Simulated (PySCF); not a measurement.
**[GeH5]− (SMILES [H][Ge-]([H])([H])([H])[H]) at CCSDT/STO-6G**

Aim: the vertical ionisation energy of [GeH5]− at CCSDT/STO-6G, from 2 runs. The job is set up through a Python script.

The results are computed with PySCF 2.14.0.

5 further runs of the same task are left out: 5 set aside as unsound or not needed.

## 1. The molecule

The species is [GeH5]− (6 atoms), meant as a singlet with charge -1. As SMILES, `[H][Ge-]([H])([H])([H])[H]`. The shape comes from GFN2-xTB, which is rough for such elements, and wasn't checked as a minimum.

Bond lengths: Ge1–H2 1.762 Å, Ge1–H3 1.782 Å, Ge1–H4 1.515 Å, Ge1–H5 1.514 Å, Ge1–H6 1.514 Å. Angles: H2–Ge1–H3 179.8°, H2–Ge1–H4 90.4°, H2–Ge1–H5 90.0°, H2–Ge1–H6 90.3°, H3–Ge1–H4 89.6°, H3–Ge1–H5 89.8°, H3–Ge1–H6 89.8°, H4–Ge1–H5 120.0°, H4–Ge1–H6 120.0°, H5–Ge1–H6 120.0°.

## 2. A single-point energy at CCSDT/STO-6G

input.xyz

```xyz
6
GeH5
Ge     0.000170    -0.001050     0.006590
H     -0.023480    -0.005740     1.768690
H      0.022000     0.009450    -1.774870
H      1.514900     0.010990     0.015670
H     -0.767040     1.304120     0.000050
H     -0.746540    -1.317780    -0.016130
```

input.py

```python
# [GeH5]-
from pyscf import gto, cc

mol = gto.Mole()
mol.atom = 'input.xyz'
mol.charge = -1
mol.max_memory = 1860
mol.spin = 0
mol.verbose = 3
mol.basis = 'sto-6g'
mol.build()

myscf = mol.RHF()
myscf.conv_tol = 1e-10
myscf.kernel()
if not myscf.converged:
    myscf = myscf.newton().run(myscf.mo_coeff, myscf.mo_occ)

mycc = cc.CCSDT(myscf, frozen=9)
mycc.kernel()
e_tot = mycc.e_tot
print('E(%s) = %.9f' % ('CCSDT', e_tot))
```

The run is started by

```
$ OMP_NUM_THREADS=1 python input.py
```

The log of the run:

```text
converged SCF energy = -2066.91591662407
_make_eris_incore_RCCSDT

WARN: A large `blksize` is being used, which may cause large memory consumption
      for storing contraction intermediates. If memory is sufficient, consider using
      `pyscf.cc.rccsdt_highm.RCCSDT` instead.

RCCSDT converged
E(RCCSDT) = -2066.990503651889   E_corr = -0.07458702781959954
E_corr(same-spin) = -0.00126171650987074
E_corr(oppo-spin) = -0.0733253113097288
E(CCSDT) = -2066.990503652
```

Run time: 1.9 s. Hardware: 1 thread of Arm Neoverse V1, shared host; peak memory 0.12 GiB.

## 3. Doublet neutral GeH5

input.xyz, as its differences from that of step 2:

```diff
@@ -1,3 +1,3 @@
 6
-GeH5
+
 Ge     0.000170    -0.001050     0.006590
```

calc.py

```python
from pyscf import gto, cc

molecule = gto.M(
    atom='input.xyz',
    spin=1,
    max_memory=1860,
    basis='sto-6g',
    verbose=3,
)

mf = molecule.UHF()
mf.conv_tol = 1e-10
mf.kernel()
if not mf.converged:
    mf = mf.newton().run(mf.mo_coeff, mf.mo_occ)

mycc = cc.CCSDT(mf, frozen=9)
mycc.kernel()
e_final = mycc.e_tot
print('E = %.10f Eh' % e_final)
```

The run is started by

```
$ OMP_NUM_THREADS=1 python calc.py
```

The log of the run:

```text
converged SCF energy = -2067.03086053474  <S^2> = 0.85424264  2S+1 = 2.101659
_make_eris_incore_UCCSDT

WARN: A large `blksize_v_aaa` is being used, which may cause large memory consumption
      for storing contraction intermediates. If memory is sufficient, consider using
      `pyscf.cc.uccsdt_highm.UCCSDT` instead.

WARN: A large `blksize_v_aab` is being used, which may cause large memory consumption
      for storing contraction intermediates. If memory is sufficient, consider using
      `pyscf.cc.uccsdt_highm.UCCSDT` instead.

UCCSDT converged
E(UCCSDT) = -2067.113265564594   E_corr = -0.0824050298579025
E_corr(same-spin) = -0.00211153086797149
E_corr(oppo-spin) = -0.080293498989931
E = -2067.1132655646 Eh
```

It took 4.2 s on 1 thread of Arm Neoverse V1, shared host; peak memory 0.12 GiB.

## 4. Summary of results

At CCSDT/STO-6G, 9 core orbitals frozen:

| quantity | value |
| --- | --- |
| singlet [GeH5]−: total energy | -2066.99050 Eh |
| singlet [GeH5]−: HOMO energy (Hartree–Fock orbitals) | 2.33 eV |
| singlet [GeH5]−: LUMO energy (Hartree–Fock orbitals) | 21.57 eV |
| singlet [GeH5]−: HOMO–LUMO gap (to an unbound level, set by the basis) | 19.25 eV |
| singlet [GeH5]−: correlation energy (9 core orbitals frozen) | -74.6 mEh |
| singlet [GeH5]−: T1 diagnostic | 0.006 |
| doublet neutral GeH5: total energy | -2067.11327 Eh |
| doublet neutral GeH5: dipole moment (Hartree–Fock density) | 0.11 D |
| doublet neutral GeH5: HOMO energy (Hartree–Fock orbitals) (highest over α and β) | -8.73 eV |
| doublet neutral GeH5: LUMO energy (Hartree–Fock orbitals) (lowest over α and β) | 3.85 eV |
| doublet neutral GeH5: correlation energy (9 core orbitals frozen) | -82.4 mEh |
| doublet neutral GeH5: ⟨S²⟩ of the reference determinant | 0.854 |
| doublet neutral GeH5: T1 diagnostic | 0.014 |
| vertical detachment energy (to the doublet neutral) | -3.341 eV |

What this shows: The species is unbound against losing an electron at this level, by 3.34 eV (−322 kJ/mol); missing correlation or diffuse functions can give that sign where the real anion is bound. In a minimal basis such a difference can be off by several eV, whatever the method. The HOMO (singlet [GeH5]−) lies at positive energy, 2.33 eV: the electron is unbound at this level or held by a compact basis; values depend on the basis. ⟨S²⟩ (doublet neutral GeH5) is 0.85 where a pure doublet has 0.75: the reference is spin-contaminated.
